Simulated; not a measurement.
# F started on an O site in perovskite SrZrO3, 40 atoms, charge +1

Wanted: geometry and frontier levels of the defect cell, compared across PBEsol and HSE06.

Method: density functional theory, PAW datasets, plane waves.

## 1. The starting cell

40 atoms (8 Sr, 8 Zr, 23 O, 1 F); a = 8.260 Å, b = 8.260 Å, c = 8.260 Å, α = 90.00°, β = 90.00°, γ = 90.00°. All atoms were shaken off their sites by about 0.02 Å along each axis. Defect site 1: (0.250, 0.250, 0.500).

Steps to follow: (2) PBEsol relaxation at the single k point (¼, ¼, ¼), on 1 × NVIDIA GB200 with 8 threads of Arm Neoverse-V2; (3) HSE06 single point at the single k point (¼, ¼, ¼), on 1 × NVIDIA GB200 with 8 threads of Arm Neoverse-V2.

## 2. Relaxing the atoms with PBEsol

File in.yaml:

```yaml
crystal:
  lattice:
    - [8.260000, 0.000000, 0.000000]
    - [0.000000, 8.260000, 0.000000]
    - [0.000000, 0.000000, 8.260000]
  atoms:
    - { symbol: Sr, position: [0.996585, 0.995872, 0.999287] }
    - { symbol: Sr, position: [0.999308, 0.997889, 0.499725] }
    - { symbol: Sr, position: [0.000446, 0.499879, 0.998919] }
    - { symbol: Sr, position: [0.001637, 0.501487, 0.500688] }
    - { symbol: Sr, position: [0.499477, 0.998961, 0.999357] }
    - { symbol: Sr, position: [0.495018, 0.001008, 0.495772] }
    - { symbol: Sr, position: [0.501262, 0.500238, 0.000665] }
    - { symbol: Sr, position: [0.499659, 0.500282, 0.495926] }
    - { symbol: Zr, position: [0.250274, 0.249099, 0.247135] }
    - { symbol: Zr, position: [0.252624, 0.255856, 0.747021] }
    - { symbol: Zr, position: [0.248792, 0.743948, 0.251547] }
    - { symbol: Zr, position: [0.253549, 0.750877, 0.748363] }
    - { symbol: Zr, position: [0.747244, 0.249800, 0.254433] }
    - { symbol: Zr, position: [0.749377, 0.247157, 0.750627] }
    - { symbol: Zr, position: [0.750617, 0.748051, 0.247045] }
    - { symbol: Zr, position: [0.748311, 0.753357, 0.748898] }
    - { symbol: O, position: [0.251139, 0.250090, 0.997246] }
    - { symbol: O, position: [0.246766, 0.750724, 0.997904] }
    - { symbol: O, position: [0.248798, 0.749590, 0.497700] }
    - { symbol: O, position: [0.750674, 0.250037, 0.998048] }
    - { symbol: O, position: [0.745972, 0.245981, 0.500446] }
    - { symbol: O, position: [0.748375, 0.750311, 0.001250] }
    - { symbol: O, position: [0.751196, 0.751407, 0.500600] }
    - { symbol: O, position: [0.997888, 0.252540, 0.248807] }
    - { symbol: O, position: [0.005058, 0.251779, 0.747529] }
    - { symbol: O, position: [0.996921, 0.749829, 0.251975] }
    - { symbol: O, position: [0.000851, 0.747344, 0.751548] }
    - { symbol: O, position: [0.497791, 0.252256, 0.248070] }
    - { symbol: O, position: [0.504775, 0.251551, 0.750415] }
    - { symbol: O, position: [0.497949, 0.748889, 0.245078] }
    - { symbol: O, position: [0.503040, 0.756040, 0.752233] }
    - { symbol: O, position: [0.250663, 0.001050, 0.246754] }
    - { symbol: O, position: [0.249069, 0.000809, 0.751074] }
    - { symbol: O, position: [0.248912, 0.497139, 0.249033] }
    - { symbol: O, position: [0.248326, 0.499911, 0.751678] }
    - { symbol: O, position: [0.751420, 0.001712, 0.248586] }
    - { symbol: O, position: [0.749893, 0.000534, 0.746537] }
    - { symbol: O, position: [0.752956, 0.496917, 0.250641] }
    - { symbol: O, position: [0.748056, 0.497450, 0.749762] }
    - { symbol: F, position: [0.250700, 0.253502, 0.498396] }
  symmetry: { detect: false }
kpoints:
  mp_grid: { grid: [1, 1, 1], shift: [0.25, 0.25, 0.25] }
hamiltonian:
  xc: pbesol
total_charge: 1
scf:
  occupations: { method: fermi_dirac, width: 0.01 }
relax:
  f_tol: 0.03
  max_steps: 80
  escape_saddle: false
  adjacent_minimum: "off"
output:
  forces: true
  eigenvalues: true
  populations: true
  charged_corrections: { epsilon: 30 }
```

Command:

```console
$ dft run in.yaml --threads 8 --pin off --max-ram 118750MiB --runs-dir r --events-out ev --progress --plain --backend cuda --devices 0, --max-vram 170GiB
```

Only the run's report was kept, not its log:

| item | value |
| --- | --- |
| plane waves | 11067 |
| k points | 1 |
| bands | 200 |
| electrons | 320 |
| SCF iterations of the last step | 6 |
| free energy (eV) | -74751.4301 |
| E at zero smearing (eV) | -74751.4301 |
| Fermi energy (eV) | 10.637 |
| largest force (eV/Å) | 0.004 on atom 17 |
| monopole term (eV) | 0.082 |

Run time: 6 s. Hardware: 1 × NVIDIA GB200 with 8 threads of Arm Neoverse-V2, shared host; peak host memory 1.7 GiB.

Recorded steps of the relaxation:

| accepted step | energy change (eV) | largest force component (eV/Å) | SCF cycles |
| --- | --- | --- | --- |
| 1 | 0.000 | 3.887 | 6 |
| 2 | -0.741 | 1.073 | 7 |
| 3 | -0.897 | 0.484 | 6 |
| 4 | -1.122 | 0.203 | 6 |
| 5 | -1.497 | 1.016 | 8 |
| 6 | -2.240 | 0.810 | 7 |
| 7 | -2.694 | 0.148 | 7 |
| 8 | -2.728 | 0.356 | 8 |
| 9 | -2.736 | 0.043 | 5 |
| 10 | -2.736 | 0.004 | 6 |

Largest shifts, less the median shift:

| atom | shift (Å) | dx | dy | dz |
| --- | --- | --- | --- | --- |
| O17 | 0.525 | -0.350 | -0.391 | 0.022 |
| F40 | 0.482 | 0.344 | 0.338 | 0.015 |
| O33 | 0.474 | -0.173 | 0.003 | -0.441 |
| O24 | 0.462 | 0.041 | -0.292 | 0.356 |
| O32 | 0.459 | 0.346 | 0.008 | 0.302 |
| O19 | 0.459 | 0.301 | -0.346 | 0.014 |
| O20 | 0.424 | 0.298 | 0.301 | 0.007 |
| O35 | 0.424 | 0.211 | -0.036 | 0.366 |

Neighbours of the placed atom F40, before and after:

| atom | before (Å) | after (Å) | own shift (Å) |
| --- | --- | --- | --- |
| Zr10 | 2.054 | 2.237 | 0.158 |
| Zr9 | 2.076 | 2.243 | 0.092 |
| Sr8 | 2.896 | 2.579 | 0.216 |
| O28 | 2.905 | 2.896 | 0.387 |
| Sr4 | 2.903 | 2.902 | 0.135 |
| O34 | 2.880 | 2.913 | 0.406 |
| O25 | 2.890 | 2.935 | 0.421 |
| O35 | 2.919 | 2.958 | 0.419 |

At the single k point (¼, ¼, ¼) the filled levels end at 8.545 eV and the empty ones begin at 12.725 eV, a spacing of 4.18 eV.

## 3. HSE06 on the final geometry

File in.yaml:

```yaml
crystal:
  lattice:
    - [8.260000, 0.000000, 0.000000]
    - [0.000000, 8.260000, 0.000000]
    - [0.000000, 0.000000, 8.260000]
  atoms:
    - { symbol: Sr, position: [0.980992, 0.990960, 0.015114] }
    - { symbol: Sr, position: [0.982637, 0.999982, 0.510179] }
    - { symbol: Sr, position: [0.006540, 0.507284, 0.983796] }
    - { symbol: Sr, position: [0.009742, 0.504692, 0.486843] }
    - { symbol: Sr, position: [0.489937, 0.993093, 0.009701] }
    - { symbol: Sr, position: [0.493159, 0.995236, 0.517827] }
    - { symbol: Sr, position: [0.520068, 0.502936, 0.987698] }
    - { symbol: Sr, position: [0.519262, 0.508408, 0.480679] }
    - { symbol: Zr, position: [0.246945, 0.248132, 0.236514] }
    - { symbol: Zr, position: [0.247472, 0.246347, 0.762781] }
    - { symbol: Zr, position: [0.250038, 0.750910, 0.250201] }
    - { symbol: Zr, position: [0.250117, 0.749135, 0.748504] }
    - { symbol: Zr, position: [0.749462, 0.250525, 0.249434] }
    - { symbol: Zr, position: [0.750491, 0.250324, 0.748118] }
    - { symbol: Zr, position: [0.749912, 0.751018, 0.249154] }
    - { symbol: Zr, position: [0.750175, 0.750105, 0.748480] }
    - { symbol: O, position: [0.208145, 0.203849, 0.999739] }
    - { symbol: O, position: [0.216225, 0.788992, 0.999466] }
    - { symbol: O, position: [0.284581, 0.708733, 0.499225] }
    - { symbol: O, position: [0.786137, 0.287566, 0.998737] }
    - { symbol: O, position: [0.711925, 0.214031, 0.498811] }
    - { symbol: O, position: [0.783775, 0.715772, 0.998694] }
    - { symbol: O, position: [0.713922, 0.783758, 0.498883] }
    - { symbol: O, position: [0.002237, 0.218238, 0.291776] }
    - { symbol: O, position: [0.003066, 0.282585, 0.706916] }
    - { symbol: O, position: [0.999628, 0.785275, 0.283473] }
    - { symbol: O, position: [0.000237, 0.715300, 0.715526] }
    - { symbol: O, position: [0.497052, 0.286585, 0.216142] }
    - { symbol: O, position: [0.497040, 0.214223, 0.783186] }
    - { symbol: O, position: [0.499876, 0.716297, 0.213553] }
    - { symbol: O, position: [0.499649, 0.784123, 0.783590] }
    - { symbol: O, position: [0.291872, 0.003129, 0.283197] }
    - { symbol: O, position: [0.227439, 0.002207, 0.697532] }
    - { symbol: O, position: [0.206718, 0.497538, 0.223831] }
    - { symbol: O, position: [0.273237, 0.496626, 0.795810] }
    - { symbol: O, position: [0.726168, 0.000794, 0.205003] }
    - { symbol: O, position: [0.790447, 0.000080, 0.775170] }
    - { symbol: O, position: [0.774252, 0.501034, 0.291693] }
    - { symbol: O, position: [0.709116, 0.499865, 0.721654] }
    - { symbol: F, position: [0.291673, 0.295465, 0.500086] }
  symmetry: { detect: false }
kpoints:
  mp_grid: { grid: [1, 1, 1], shift: [0.25, 0.25, 0.25] }
hamiltonian:
  xc: hse06
total_charge: 1
scf:
  occupations: { method: fermi_dirac, width: 0.01 }
output:
  forces: true
  eigenvalues: true
  populations: true
  charged_corrections: { epsilon: 30 }
  eigenstates: { kpoints: [[0.25, 0.25, 0.25]], e_range: [-6.0, 6.0], localisation: true }
```

Command:

```console
$ dft run in.yaml --threads 8 --pin off --max-ram 118750MiB --runs-dir r --events-out ev --progress --plain --backend cuda --devices 0, --max-vram 170GiB
```

From the report of the run (the log itself wasn't saved):

| item | value |
| --- | --- |
| plane waves | 11067 |
| k points | 1 |
| bands | 200 |
| electrons | 320 |
| SCF iterations | 15 |
| outer exchange loops | 2 |
| free energy (eV) | -75803.8366 |
| E at zero smearing (eV) | -75803.8366 |
| Fermi energy (eV) | 10.541 |
| largest force (eV/Å) | 0.096 on atom 17 |
| monopole term (eV) | 0.082 |

Run time: 6.5 s. Hardware: 1 × NVIDIA GB200 with 8 threads of Arm Neoverse-V2, shared host; peak host memory 2.4 GiB.

Top filled level 7.627 eV, lowest empty level 13.452 eV: 5.82 eV apart at the single k point (¼, ¼, ¼).

The states next to the gap (eigenstates.tsv), from the top filled level:

| level (eV) | spin | filling | atoms sharing it | main element | its share | largest atom |
| --- | --- | --- | --- | --- | --- | --- |
| -0.19 | both | 2.00 | 16.4 | O | 0.95 | O19 (0.11) |
| -0.06 | both | 2.00 | 17.7 | O | 0.96 | – |
| -0.04 | both | 2.00 | 15.5 | O | 0.96 | O18 (0.10) |
| -0.02 | both | 2.00 | 17.5 | O | 0.96 | O37 (0.10) |
| 0.00 | both | 2.00 | 16.6 | O | 0.96 | – |
| 5.82 | both | 0.00 | 18.4 | Zr | 0.60 | Zr9 (0.12) |
| 5.93 | both | 0.00 | 17.9 | Zr | 0.61 | Zr10 (0.12) |
| 5.97 | both | 0.00 | 17.2 | Zr | 0.63 | Zr10 (0.12) |

The largest force by HSE06 is only 0.10 eV/Å (on O17), so the positions lie close to this level's own in this cell.

## 4. Results

```
             level         time  top filled to lowest empty (eV)
PBEsol, relaxation    6 s (GPU)                             4.18
             HSE06  6.5 s (GPU)                             5.82
```

```
     quantity                              value
   relaxation  10 recorded steps, 2.74 eV gained
largest shift                       0.52 Å (O17)
```

The relaxation lowers the energy by 2.74 eV; the largest shift is 0.52 Å (O17). At the same k points, PBEsol gives a spacing 1.64 eV smaller than the 5.82 eV of HSE06. In a defect cell this spacing can involve defect levels, so it need not be the gap.
